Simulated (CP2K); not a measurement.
# PBE0/TZV2P-MOLOPT-PBE0-GTH (core potential) run of TaF5 (tantalum pentafluoride)

What is the energy change on altering one bond length of TaF5 (tantalum pentafluoride) at PBE0/TZV2P-MOLOPT-PBE0-GTH (core potential)? 

The calculation is run with CP2K 2026.2.

3 further runs of the same task are left out: 2 that didn't finish, 1 set aside as unsound or not needed.

## Step 1: The structure to begin with

TaF5: 6 atoms, total charge 0, spin state singlet. SMILES: `F[Ta](F)(F)(F)F`. Geometry: relaxed at PBE0-D4/def2-TZVP.

Bond lengths: F1–Ta2 1.876 Å, Ta2–F3 1.846 Å, Ta2–F4 1.846 Å, Ta2–F5 1.876 Å, Ta2–F6 1.846 Å. Angles: F1–Ta2–F3 90.0°, F1–Ta2–F4 90.0°, F1–Ta2–F5 180.0°, F1–Ta2–F6 90.0°, F3–Ta2–F4 120.0°, F3–Ta2–F5 90.0°, F3–Ta2–F6 120.0°, F4–Ta2–F5 90.0°, F4–Ta2–F6 120.0°, F5–Ta2–F6 90.0°.

## Step 2: The energy at PBE0/TZV2P-MOLOPT-PBE0-GTH (core potential)

The input, molecule.xyz:

```xyz
6

F     -1.030170    -1.289830     0.890600
Ta     0.000080    -0.000050     0.000020
F      1.542230    -0.861760     0.535750
F     -0.806180    -0.458120    -1.596180
F      1.030090     1.290020    -0.890420
F     -0.736030     1.319740     1.060250
```

The input, job.inp:

```
&GLOBAL
    PROJECT_NAME job
    RUN_TYPE ENERGY
    PRINT_LEVEL MEDIUM
&END GLOBAL

&FORCE_EVAL
    METHOD Quickstep
    &DFT
        BASIS_SET_FILE_NAME BASIS_MOLOPT_UZH
        BASIS_SET_FILE_NAME BASIS_ADMM_UZH
        POTENTIAL_FILE_NAME POTENTIAL_UZH
        &QS
            METHOD GPW
            EPS_DEFAULT 1.0E-10
        &END QS
        &MGRID
            CUTOFF 400
            REL_CUTOFF 50
            NGRIDS 4
        &END MGRID
        &POISSON
            PERIODIC NONE
            POISSON_SOLVER MULTIPOLE
        &END POISSON
        &SCF
            SCF_GUESS ATOMIC
            EPS_SCF 1.0E-06
            MAX_SCF 50
            &OT
                MINIMIZER CG
                PRECONDITIONER FULL_SINGLE_INVERSE
            &END OT
            &OUTER_SCF
                EPS_SCF 1.0E-06
                MAX_SCF 8
            &END OUTER_SCF
        &END SCF
        &XC
            &XC_FUNCTIONAL
                &PBE
                    SCALE_X 0.75
                    SCALE_C 1.0
                &END PBE
            &END XC_FUNCTIONAL
            &HF
                FRACTION 0.25
                &SCREENING
                    EPS_SCHWARZ 1.0E-09
                &END SCREENING
                &MEMORY
                    MAX_MEMORY 1050
                &END MEMORY
            &END HF
        &END XC
        &AUXILIARY_DENSITY_MATRIX_METHOD
            ADMM_TYPE ADMMS
            EXCH_CORRECTION_FUNC PBEX
        &END AUXILIARY_DENSITY_MATRIX_METHOD
        &PRINT
            &MOMENTS
                PERIODIC F
                REFERENCE COM
                MAX_MOMENT 1
            &END MOMENTS
            &MO_CUBES
                NLUMO 3
                NHOMO -1
                WRITE_CUBE F
            &END MO_CUBES
            &HIRSHFELD OFF
            &END HIRSHFELD
        &END PRINT
    &END DFT
    &SUBSYS
        &CELL
            ABC 9.6 9.6 9.7
            PERIODIC NONE
        &END CELL
        &TOPOLOGY
            COORD_FILE_NAME molecule.xyz
            COORD_FILE_FORMAT XYZ
            &CENTER_COORDINATES
            &END CENTER_COORDINATES
        &END TOPOLOGY
        &KIND F
            BASIS_SET ORB TZV2P-MOLOPT-PBE0-GTH-q7
            BASIS_SET AUX_FIT admm-tzp-q7
            POTENTIAL GTH-PBE0-q7
        &END KIND
        &KIND Ta
            BASIS_SET ORB TZV2P-MOLOPT-PBE0-GTH-q13
            BASIS_SET AUX_FIT admm-tzp-q13
            POTENTIAL GTH-PBE0-q13
        &END KIND
    &END SUBSYS
&END FORCE_EVAL
```

Command:

```console
OMP_NUM_THREADS=1 cp2k.psmp -i job.inp -o job.out
```

Output:

```text
CP2K| version string:                                       CP2K version 2026.2
[...]
 GLOBAL| Method name                                                        CP2K
[...]
 GLOBAL| Run type                                                         ENERGY
[...]
 DFT| Spin restricted Kohn-Sham (RKS) calculation                            RKS
 DFT| Multiplicity                                                             1
[...]
 DFT| Charge                                                                   0
[...]
 FUNCTIONAL| PBE:
 QS| Method:                                                                 GPW
[...]
 QS| Density cutoff [a.u.]:                                                200.0
[...]
 QS| Relative density cutoff [a.u.]:                                        25.0
[...]
                             - Atoms:                                          6
[...]
                             - Spherical basis functions:                    187
[...]
 Number of electrons:                                                         48
[...]
     1 OT CG       0.80E-01    5.0     0.10245746      -175.7484585237 -1.76E+02
[...]
    39 OT CG       0.53E-01    2.6     0.00000087      -179.4305367287 -1.91E-10
  *** SCF run converged in    39 steps ***
[...]
  Overlap energy of the core charge distribution:               0.00000034009633
  Self energy of the core charge distribution:               -414.64029688225742
  Core Hamiltonian energy:                                    109.08818392337125
  Hartree energy:                                             156.06845381569525
  Exchange-correlation energy:                                -22.97793534385594
  Hartree-Fock Exchange energy:                                -6.96894258170025
  Total energy:                                              -179.43053672865074
[...]
                     Mulliken Population Analysis
 #  Atom  Element  Kind  Atomic population                           Net charge
       1     F        1          7.467026                             -0.467026
       2     Ta       2         10.771905                              2.228095
       3     F        1          7.431558                             -0.431558
       4     F        1          7.431441                             -0.431441
       5     F        1          7.466632                             -0.466632
       6     F        1          7.431438                             -0.431438
 # Total charge                             48.000000                  0.000000
[...]
  Dipole moment [Debye]
    X=  0.7753900E-03 Y= -0.1482247E-03 Z= -0.2512638E-02  Total=      0.0026337
[...]
 HOMO - LUMO gap [eV] :    9.740942
 ENERGY| Total FORCE_EVAL ( QS ) energy [hartree]           -179.430536728650736
[...]
```

It took 2.9 min on 1 thread of Arm Neoverse V1, shared host; peak memory 0.93 GiB.

## Step 3: The distorted shape

The input, molecule.xyz:

```xyz
6

F     -0.385167    -0.923377     2.167551
Ta     0.645083     0.366403     1.276971
F      2.187233    -0.495307     1.812701
F     -0.806180    -0.458120    -1.596180
F      1.675093     1.656473     0.386531
F     -0.091027     1.686193     2.337201
```

The input, mol.inp:

```
&force_eval
   method QS
   &dft
      basis_set_file_name BASIS_MOLOPT_UZH
      basis_set_file_name BASIS_ADMM_UZH
      potential_file_name POTENTIAL_UZH
      charge 0
      multiplicity 1
      ! Quickstep
      &qs
         method GPW
         eps_default 1.0E-10
      &end qs
      ! real-space grids
      &mgrid
         cutoff 400
         rel_cutoff 50
         ngrids 4
      &end mgrid
      &poisson
         periodic NONE
         poisson_solver MULTIPOLE
      &end poisson
      &scf
         scf_guess ATOMIC
         eps_scf 1.0E-06
         max_scf 40
         &ot ON
            minimizer CG
            preconditioner FULL_SINGLE_INVERSE
         &end ot
         &outer_scf
            eps_scf 1.0E-06
            max_scf 5
         &end outer_scf
      &end scf
      &xc
         &xc_functional
            &pbe
               scale_x 0.75
               scale_c 1.0
            &end pbe
         &end xc_functional
         &hf
            fraction 0.25
            &screening
               eps_schwarz 1.0E-09
               screen_on_initial_p F
            &end screening
            &interaction_potential
               potential_type COULOMB
            &end interaction_potential
            &memory
               max_memory 1050
            &end memory
         &end hf
      &end xc
      &auxiliary_density_matrix_method
         admm_type ADMMS
         exch_correction_func PBEX
      &end auxiliary_density_matrix_method
      &print
         &moments
            periodic F
            reference COM
            max_moment 1
         &end moments
         &mo_cubes
            nlumo 1
            nhomo -1
            write_cube F
         &end mo_cubes
         &hirshfeld OFF
         &end hirshfeld
      &end print
   &end dft
   &subsys
      ! box in angstrom
      &cell
         abc [angstrom] 10 9.6 10.9
         periodic NONE
      &end cell
      &topology
         coord_file_name molecule.xyz
         coord_file_format XYZ
         &center_coordinates
         &end center_coordinates
      &end topology
      &kind F
         basis_set ORB TZV2P-MOLOPT-PBE0-GTH-q7
         basis_set AUX_FIT admm-tzp-q7
         potential GTH-PBE0-q7
      &end kind
      &kind Ta
         basis_set ORB TZV2P-MOLOPT-PBE0-GTH-q13
         basis_set AUX_FIT admm-tzp-q13
         potential GTH-PBE0-q13
      &end kind
   &end subsys
&end force_eval

&global
   project_name mol
   run_type ENERGY
   print_level MEDIUM
&end global
```

Command:

```console
OMP_NUM_THREADS=1 cp2k.psmp -i mol.inp > mol.out 2>&1
```

Output:

```text
CP2K| version string:                                       CP2K version 2026.2
[...]
 GLOBAL| Method name                                                        CP2K
[...]
 GLOBAL| Run type                                                         ENERGY
[...]
 DFT| Spin restricted Kohn-Sham (RKS) calculation                            RKS
 DFT| Multiplicity                                                             1
[...]
 DFT| Charge                                                                   0
[...]
 FUNCTIONAL| PBE:
 QS| Method:                                                                 GPW
[...]
 QS| Density cutoff [a.u.]:                                                200.0
[...]
 QS| Relative density cutoff [a.u.]:                                        25.0
[...]
                             - Atoms:                                          6
[...]
                             - Spherical basis functions:                    187
[...]
 Number of electrons:                                                         48
[...]
     1 OT CG       0.80E-01    5.2     0.09432829      -175.8574717828 -1.76E+02
[...]
    19 OT CG       0.53E-01    2.9     0.00000087      -179.2200629896 -2.31E-10
  *** SCF run converged in    19 steps ***
[...]
  Overlap energy of the core charge distribution:               0.00000025711285
  Self energy of the core charge distribution:               -414.64029688225742
  Core Hamiltonian energy:                                    108.52024749761262
  Hartree energy:                                             156.61875938415469
  Exchange-correlation energy:                                -22.81753303432995
  Hartree-Fock Exchange energy:                                -6.90124021189834
  Total energy:                                              -179.22006298960557
[...]
                     Mulliken Population Analysis
 #  Atom  Element  Kind  Atomic population                           Net charge
       1     F        1          7.417706                             -0.417706
       2     Ta       2         10.837642                              2.162358
       3     F        1          7.380910                             -0.380910
       4     F        1          7.566319                             -0.566319
       5     F        1          7.416811                             -0.416811
       6     F        1          7.380612                             -0.380612
 # Total charge                             48.000000                  0.000000
[...]
  Dipole moment [Debye]
    X=  0.2728175E+01 Y=  0.1545269E+01 Z=  0.5382304E+01  Total=      6.2289633
[...]
 HOMO - LUMO gap [eV] :    2.741331
 ENERGY| Total FORCE_EVAL ( QS ) energy [hartree]           -179.220062989605566
[...]
```

Wall time 4.8 min (1 thread of Arm Neoverse V1, shared host); peak memory 1 GiB.

## Step 4: Outcome

At PBE0/TZV2P-MOLOPT-PBE0-GTH (core potential):

```
                                                          quantity          value
                                         first shape: total energy  -179.43054 Eh
                                        first shape: dipole moment         0.00 D
                                          first shape: HOMO energy      -12.23 eV
                                          first shape: LUMO energy       -2.48 eV
                                        first shape: HOMO–LUMO gap        9.74 eV
                                     distorted shape: total energy  -179.22006 Eh
                                    distorted shape: dipole moment         6.23 D
                                      distorted shape: HOMO energy       -8.36 eV
                                      distorted shape: LUMO energy       -5.62 eV
                                    distorted shape: HOMO–LUMO gap        2.74 eV
energy change with the Ta2–F4 bond stretched from 1.846 to 3.323 Å       5.727 eV
```

What this shows: One bond (distorted shape) is far stretched, which a spin-restricted single reference describes badly; a broken-symmetry solution may lie lower. With the Ta2–F4 bond stretched from 1.846 to 3.323 Å the energy rises by 5.73 eV (553 kJ/mol). A restricted reference can't describe the breaking bond well at this length.
